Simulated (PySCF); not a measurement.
# C4H7BBrN: a tour of settings, part 2 of 2

PySCF 2.14.0. Atoms count from 0. Earlier steps stand in the parts before.

## Step 5: J couplings: PBE0/STO-3G

Job settings and geometry (Å):

```
{"job": {"kind": "j", "xc": "PBE0", "basis": "STO-3G"}, "charge": 0, "multiplicity": 1}
Br     3.242831    -0.435770    -0.942462
B      1.980626     0.808600    -0.291264
N      0.679396     0.394332    -0.070399
C     -0.367245     1.185355     0.406215
C     -1.509630     0.521650     0.521694
C     -1.332349    -0.906014     0.097725
C      0.154078    -0.958231    -0.295241
H      2.309883     1.912058    -0.083565
H     -0.167117     2.217543     0.628518
H     -2.445043     0.918198     0.864906
H     -1.564477    -1.593822     0.913381
H     -1.985972    -1.155547    -0.740612
H      0.290860    -1.234801    -1.344288
H      0.713483    -1.674026     0.313228
```

Method: PBE0/STO-3G indirect spin-spin coupling, non-relativistic, gas phase.

Standard output:

```text
coarse grid: 55656 points
cycle   1  E = -2778.8835007089  dE = -2.315e+00  |g| = 3.157e-01  |ddm| = 4.949e+00
cycle   2  E = -2778.9218361829  dE = -3.834e-02  |g| = 2.228e-01  |ddm| = 1.252e+00
cycle   3  E = -2778.9423146116  dE = -2.048e-02  |g| = 6.564e-02  |ddm| = 5.042e-01
cycle   4  E = -2778.9436364953  dE = -1.322e-03  |g| = 3.069e-02  |ddm| = 1.286e-01
cycle   5  E = -2778.9439280039  dE = -2.915e-04  |g| = 6.887e-03  |ddm| = 4.668e-02
cycle   6  E = -2778.9439418940  dE = -1.389e-05  |g| = 2.327e-03  |ddm| = 1.179e-02
cycle   7  E = -2778.9439435970  dE = -1.703e-06  |g| = 4.606e-04  |ddm| = 3.650e-03
final grid: 117712 points
cycle   8  E = -2778.9439695236  dE =  1.769e-08  |g| = 5.459e-04  |ddm| = 1.312e-03
cycle   9  E = -2778.9439694802  dE =  4.335e-08  |g| = 6.723e-04  |ddm| = 1.526e-03
cycle  10  E = -2778.9439696082  dE = -1.280e-07  |g| = 4.209e-05  |ddm| = 8.503e-04
cycle  11  E = -2778.9439696087  dE = -5.366e-10  |g| = 6.785e-06  |ddm| = 5.850e-05
converged SCF energy = -2778.9439696087

Indirect spin-spin couplings (Hz)
  i      j    bonds     total        FC       PSO       DSO        SD
  1 B    2 N    1    -22.368   -24.087     2.448    -0.188    -0.541
  1 B    3 C    2     -1.063    -0.555    -0.057     0.018    -0.470
  1 B    4 C    3      4.440     3.542     0.183    -0.088     0.802
  1 B    5 C    3      0.742     0.844    -0.027    -0.075     0.000
  1 B    6 C    2     -0.915    -0.794    -0.124     0.027    -0.024
  1 B    7 H    1    176.409   174.842    -0.696     1.623     0.640
  1 B    8 H    3      0.875     0.791    -0.163     0.238     0.010
  1 B    9 H    4     -0.773    -0.426     0.074    -0.384    -0.036
  1 B   10 H    4      0.718     1.026     0.037    -0.328    -0.017
  1 B   11 H    4      0.720     1.028     0.037    -0.328    -0.017
  1 B   12 H    3      1.641     1.770    -0.224     0.124    -0.030
  1 B   13 H    3      1.644     1.773    -0.224     0.125    -0.030
  2 N    3 C    1     -8.881    -9.927     1.302    -0.145    -0.112
  2 N    4 C    2     -0.223    -0.017    -0.064    -0.012    -0.130
  2 N    5 C    2     -0.377    -0.494     0.120    -0.022     0.020
  2 N    6 C    1     -7.812    -7.581     0.305    -0.142    -0.393
  2 N    7 H    2      0.050    -0.358     0.391    -0.040     0.057
  2 N    8 H    2     -1.678    -1.951     0.236     0.041    -0.004
  2 N    9 H    3     -3.014    -3.163    -0.020     0.187    -0.017
  2 N   10 H    3     -0.159    -0.265     0.007     0.091     0.008
  2 N   11 H    3     -0.160    -0.265     0.007     0.091     0.008
  2 N   12 H    2      0.987     1.103    -0.046    -0.073     0.003
  2 N   13 H    2      0.990     1.107    -0.046    -0.074     0.003
  3 C    4 C    1     56.578    63.355    -7.043     0.266         -
  3 C    5 C    2     -2.367    -2.211    -0.168     0.012         -
  3 C    6 C    2      1.042     1.208    -0.195     0.028         -
  3 C    7 H    3      3.107     3.022    -0.076     0.160         -
  3 C    8 H    1    141.382   140.580    -0.409     1.210         -
  3 C    9 H    2     -2.663    -0.949    -1.286    -0.428         -
  3 C   10 H    3      6.466     6.909    -0.095    -0.348         -
  3 C   11 H    3      6.469     6.912    -0.095    -0.348         -
  3 C   12 H    3      1.099     1.495    -0.082    -0.313         -
  3 C   13 H    3      1.100     1.495    -0.082    -0.313         -
  4 C    5 C    1     30.702    31.639    -1.181     0.244         -
  4 C    6 C    2     -1.370    -1.218    -0.191     0.040         -
  4 C    7 H    4     -1.526    -1.325     0.034    -0.235         -
  4 C    8 H    2     -3.775    -2.051    -1.252    -0.472         -
  4 C    9 H    1    141.480   140.955    -0.531     1.056         -
  4 C   10 H    2     -9.457    -9.400     0.026    -0.083         -
  4 C   11 H    2     -9.454    -9.396     0.026    -0.083         -
  4 C   12 H    3      0.847     1.186    -0.055    -0.284         -
  4 C   13 H    3      0.849     1.188    -0.055    -0.283         -
  5 C    6 C    1     27.550    27.915    -0.620     0.255         -
  5 C    8 H    3      5.185     5.678     0.026    -0.519         -
  5 C    9 H    2     -0.280     0.122    -0.101    -0.301         -
  5 C   10 H    1    110.150   109.341    -0.176     0.984         -
  5 C   11 H    1    110.166   109.357    -0.176     0.984         -
  5 C   12 H    2     -3.881    -3.796    -0.054    -0.031         -
  5 C   13 H    2     -3.883    -3.799    -0.054    -0.031         -
  6 C    7 H    3      3.692     4.017     0.010    -0.336         -
  6 C    8 H    3      3.985     4.453     0.039    -0.507         -
  6 C    9 H    3      2.826     3.221     0.060    -0.455         -
  6 C   10 H    2     -3.659    -3.579    -0.040    -0.041         -
  6 C   11 H    2     -3.664    -3.583    -0.040    -0.041         -
  6 C   12 H    1    112.422   111.542    -0.342     1.221         -
  6 C   13 H    1    112.379   111.499    -0.342     1.222         -
  7 H    8 H    4      0.644    -0.606    -0.279     1.529         -
  7 H   10 H    5     -1.396    -0.528     0.217    -1.085         -
  7 H   11 H    5     -1.396    -0.528     0.217    -1.085         -
  7 H   12 H    4     -2.487    -1.443     0.186    -1.231         -
  7 H   13 H    4     -2.488    -1.443     0.186    -1.231         -
  8 H    9 H    3      3.148     4.293    -0.180    -0.965         -
  8 H   10 H    4     -4.282    -2.731     0.289    -1.839         -
  8 H   11 H    4     -4.280    -2.730     0.288    -1.839         -
  8 H   12 H    4     -1.559    -0.091     0.333    -1.801         -
  8 H   13 H    4     -1.560    -0.092     0.333    -1.802         -
  9 H   10 H    3      2.270     2.969     0.146    -0.846         -
  9 H   11 H    3      2.272     2.971     0.146    -0.845         -
  9 H   12 H    4     -1.325     0.059     0.327    -1.710         -
  9 H   13 H    4     -1.325     0.059     0.327    -1.711         -
 10 H   11 H    2    -16.340   -14.835     0.518    -2.023         -
 10 H   12 H    3      4.058     5.420     0.398    -1.760         -
 10 H   13 H    3      8.700     8.175    -0.227     0.751         -
 11 H   12 H    3      8.698     8.174    -0.227     0.751         -
 11 H   13 H    3      4.056     5.417     0.398    -1.759         -
 12 H   13 H    2    -12.857   -12.056     0.391    -1.192         -
```

Wall time 6.8 s (1 thread of Arm Neoverse V2, shared host); peak memory 0.68 GiB.

This basis has no tight s functions, so the Fermi-contact terms are rough.

This run: J(B1,H7) 176.4 Hz, J(C4,H9) 141.5 Hz, J(C3,H8) 141.4 Hz (means over like pairs).

## Step 6: J couplings: LC-wPBE/STO-3G

Same as in step 5 but for these lines:

```diff
@@ -1,2 +1,2 @@
-{"job": {"kind": "j", "xc": "PBE0", "basis": "STO-3G"}, "charge": 0, "multiplicity": 1}
+{"job": {"kind": "j", "xc": "LC-wPBE", "basis": "STO-3G", "scf": {"guess": "sap"}}, "charge": 0, "multiplicity": 1}
 Br     3.242831    -0.435770    -0.942462
```

Level: LC-wPBE/STO-3G indirect spin-spin coupling, non-relativistic, gas phase.

Standard output:

```text
final grid: 117712 points
cycle   1  E = -2760.7039965404  dE =  3.147e+00  |g| = 4.699e+00  |ddm| = 1.427e+01
cycle   2  E = -2688.1984084612  dE =  7.251e+01  |g| = 5.832e+00  |ddm| = 2.238e+01
cycle   3  E = -2771.4567950247  dE = -8.326e+01  |g| = 2.958e+00  |ddm| = 2.083e+01
cycle   4  E = -2778.2971659370  dE = -6.840e+00  |g| = 1.122e+00  |ddm| = 6.488e+00
cycle   5  E = -2778.8593074061  dE = -5.621e-01  |g| = 2.875e-01  |ddm| = 2.242e+00
cycle   6  E = -2778.8924876038  dE = -3.318e-02  |g| = 1.452e-01  |ddm| = 5.133e-01
cycle   7  E = -2778.8974764776  dE = -4.989e-03  |g| = 9.322e-02  |ddm| = 2.093e-01
cycle   8  E = -2778.9010815746  dE = -3.605e-03  |g| = 3.044e-02  |ddm| = 1.337e-01
cycle   9  E = -2778.9015868839  dE = -5.053e-04  |g| = 8.708e-03  |ddm| = 5.736e-02
cycle  10  E = -2778.9016374762  dE = -5.059e-05  |g| = 2.732e-03  |ddm| = 2.285e-02
cycle  11  E = -2778.9016418142  dE = -4.338e-06  |g| = 1.068e-03  |ddm| = 6.135e-03
cycle  12  E = -2778.9016423090  dE = -4.948e-07  |g| = 1.885e-04  |ddm| = 2.091e-03
cycle  13  E = -2778.9016423425  dE = -3.341e-08  |g| = 7.041e-05  |ddm| = 6.489e-04
cycle  14  E = -2778.9016423449  dE = -2.472e-09  |g| = 1.577e-05  |ddm| = 1.623e-04
cycle  15  E = -2778.9016423451  dE = -1.396e-10  |g| = 6.363e-06  |ddm| = 4.217e-05
converged SCF energy = -2778.9016423451

Indirect spin-spin couplings (Hz)
  i      j    bonds     total        FC       PSO       DSO        SD
  1 B    2 N    1    -23.628   -25.430     2.517    -0.187    -0.528
  1 B    3 C    2     -1.726    -1.067    -0.055     0.018    -0.622
  1 B    4 C    3      4.805     3.799     0.174    -0.088     0.919
  1 B    5 C    3      0.650     0.748    -0.022    -0.076    -0.001
  1 B    6 C    2     -0.894    -0.767    -0.126     0.026    -0.027
  1 B    7 H    1    174.821   173.291    -0.710     1.614     0.625
  1 B    8 H    3      1.165     1.076    -0.166     0.236     0.019
  1 B    9 H    4     -1.058    -0.706     0.070    -0.385    -0.037
  1 B   10 H    4      0.823     1.135     0.037    -0.328    -0.021
  1 B   11 H    4      0.825     1.137     0.037    -0.329    -0.021
  1 B   12 H    3      1.609     1.738    -0.223     0.123    -0.030
  1 B   13 H    3      1.612     1.741    -0.223     0.124    -0.030
  2 N    3 C    1     -9.934   -10.734     1.109    -0.145    -0.164
  2 N    4 C    2      0.063     0.218    -0.061    -0.012    -0.082
  2 N    5 C    2     -0.443    -0.556     0.116    -0.023     0.020
  2 N    6 C    1     -8.360    -8.037     0.233    -0.142    -0.413
  2 N    7 H    2      0.303    -0.118     0.401    -0.040     0.061
  2 N    8 H    2     -1.403    -1.637     0.200     0.041    -0.007
  2 N    9 H    3     -3.093    -3.231    -0.029     0.187    -0.021
  2 N   10 H    3     -0.026    -0.128     0.004     0.091     0.006
  2 N   11 H    3     -0.027    -0.128     0.004     0.091     0.006
  2 N   12 H    2      1.089     1.201    -0.045    -0.073     0.006
  2 N   13 H    2      1.094     1.205    -0.045    -0.073     0.006
  3 C    4 C    1     59.769    66.830    -7.326     0.265         -
  3 C    5 C    2     -2.880    -2.725    -0.167     0.012         -
  3 C    6 C    2      1.000     1.164    -0.193     0.028         -
  3 C    7 H    3      3.417     3.322    -0.065     0.160         -
  3 C    8 H    1    143.210   142.477    -0.473     1.206         -
  3 C    9 H    2     -4.325    -2.556    -1.339    -0.430         -
  3 C   10 H    3      7.454     7.900    -0.097    -0.349         -
  3 C   11 H    3      7.457     7.903    -0.097    -0.349         -
  3 C   12 H    3      1.024     1.419    -0.081    -0.314         -
  3 C   13 H    3      1.025     1.420    -0.081    -0.314         -
  4 C    5 C    1     31.629    32.437    -1.053     0.244         -
  4 C    6 C    2     -1.400    -1.248    -0.192     0.040         -
  4 C    7 H    4     -1.748    -1.549     0.035    -0.235         -
  4 C    8 H    2     -5.331    -3.565    -1.293    -0.473         -
  4 C    9 H    1    143.431   142.972    -0.592     1.051         -
  4 C   10 H    2    -10.783   -10.727     0.027    -0.083         -
  4 C   11 H    2    -10.779   -10.722     0.027    -0.084         -
  4 C   12 H    3      0.792     1.132    -0.056    -0.284         -
  4 C   13 H    3      0.793     1.134    -0.056    -0.284         -
  5 C    6 C    1     27.764    28.078    -0.569     0.255         -
  5 C    8 H    3      5.264     5.751     0.032    -0.519         -
  5 C    9 H    2     -0.710    -0.327    -0.082    -0.301         -
  5 C   10 H    1    110.545   109.729    -0.165     0.981         -
  5 C   11 H    1    110.561   109.745    -0.165     0.981         -
  5 C   12 H    2     -4.012    -3.929    -0.051    -0.031         -
  5 C   13 H    2     -4.015    -3.933    -0.051    -0.031         -
  6 C    7 H    3      3.491     3.815     0.012    -0.336         -
  6 C    8 H    3      3.715     4.181     0.041    -0.507         -
  6 C    9 H    3      2.740     3.135     0.060    -0.455         -
  6 C   10 H    2     -3.857    -3.778    -0.038    -0.042         -
  6 C   11 H    2     -3.862    -3.782    -0.038    -0.041         -
  6 C   12 H    1    112.507   111.619    -0.331     1.219         -
  6 C   13 H    1    112.465   111.577    -0.331     1.219         -
  7 H    8 H    4      0.493    -0.756    -0.279     1.528         -
  7 H   10 H    5     -1.497    -0.628     0.217    -1.085         -
  7 H   11 H    5     -1.497    -0.628     0.217    -1.085         -
  7 H   12 H    4     -2.426    -1.382     0.187    -1.231         -
  7 H   13 H    4     -2.427    -1.382     0.187    -1.232         -
  8 H    9 H    3      4.195     5.351    -0.187    -0.968         -
  8 H   10 H    4     -4.939    -3.386     0.288    -1.841         -
  8 H   11 H    4     -4.937    -3.385     0.288    -1.840         -
  8 H   12 H    4     -1.601    -0.132     0.334    -1.803         -
  8 H   13 H    4     -1.602    -0.132     0.334    -1.803         -
  9 H   10 H    3      2.998     3.703     0.142    -0.848         -
  9 H   11 H    3      3.000     3.705     0.142    -0.847         -
  9 H   12 H    4     -1.348     0.036     0.328    -1.712         -
  9 H   13 H    4     -1.348     0.036     0.328    -1.712         -
 10 H   11 H    2    -17.789   -16.268     0.511    -2.032         -
 10 H   12 H    3      3.854     5.218     0.398    -1.762         -
 10 H   13 H    3      8.576     8.055    -0.228     0.749         -
 11 H   12 H    3      8.575     8.053    -0.228     0.749         -
 11 H   13 H    3      3.852     5.216     0.398    -1.762         -
 12 H   13 H    2    -13.600   -12.787     0.385    -1.198         -
```

Run time: 12 s. Hardware: 1 thread of Arm Neoverse V2, shared host; peak memory 0.6 GiB.

The basis is not made for couplings: without tight functions at the nuclei these values are rough.

This run: J(B1,H7) 174.8 Hz, J(C4,H9) 143.4 Hz, J(C3,H8) 143.2 Hz (means over like pairs).

## Step 7: Side by side: spin-spin couplings

Couplings (Hz), each a mean over the pairs like the one named, with basis size and wall time:

```tsv
run	B1–H7	C4–H9	C3–H8	C6–H12	C5–H10	C3–C4	C4–C5	functions	time
PBE0/6-311G**	151.2	157.1	164.2	131.3	124.0	82.2	35.5	194	49 s
PBE0/STO-3G	176.4	141.5	141.4	112.4	110.2	56.6	30.7	55	6.8 s
LC-wPBE/STO-3G	174.8	143.4	143.2	112.5	110.6	59.8	31.6	55	12 s
```

## Step 8: What came out

This closing draws on all 2 parts.

| quantity | value |
| --- | --- |
| largest coupling of the table (PBE0/6-311G**) | ¹J(C,H) C3–H8, 164.2 Hz |
| ¹³C shifts against TMS (PBE0/def2-SVPD) | 134.5, 111.0, 48.3, 30.0 ppm |
| ¹H shifts against TMS (PBE0/def2-SVPD, means over atoms taken as alike) | 6.57, 5.74, 5.32, 4.14, 2.88 ppm |
| ¹¹B shifts against BF3·OEt2 (PBE0/def2-SVPD) | 35.2 ppm |
| ¹⁵N shifts against NH3 (PBE0/def2-SVPD) | 167.4 ppm |
| shieldings of Br (PBE0/def2-SVPD) | Br0 2513.1 ppm |
| lowest singlet (X3LYP/6-31G*) | 5.74 eV (216 nm), f = 0.597 |
| lowest triplet | 3.73 eV |
| range of J(B1,H7), mean over like pairs | 151.2 to 176.4 Hz |
| property runs in this session | 5, of which 0 failed and 2 gave unsound results |

**Reading.** Single values in the summary come from the first sound run of each kind (PBE0/6-311G**; PBE0/def2-SVPD; X3LYP/6-31G*), which need not be the best level. In the run at PBE0/6-311G**, the largest coupling of the table is C3–H8, 164.2 Hz, of which the Fermi-contact term gives 163.1 Hz. Couplings across rotatable bonds belong to this one conformer; where others are populated, the observed values are averages. At PBE0/def2-SVPD: The largest span, 614 ppm, is at Br0, where the paramagnetic term is -619 ppm. The first singlet state (HOMO→LUMO 0.93) lies at 5.74 eV and is bright. The lowest triplet lies 2.01 eV below the lowest singlet. The coupling B1–H7, as a mean over pairs of its kind, runs from 151.2 Hz (PBE0/6-311G**) to 176.4 Hz (PBE0/STO-3G). Spin-orbit coupling is left out, which matters for shieldings and couplings at and beside the heavy atoms. Couplings from bases without tight functions are rough.
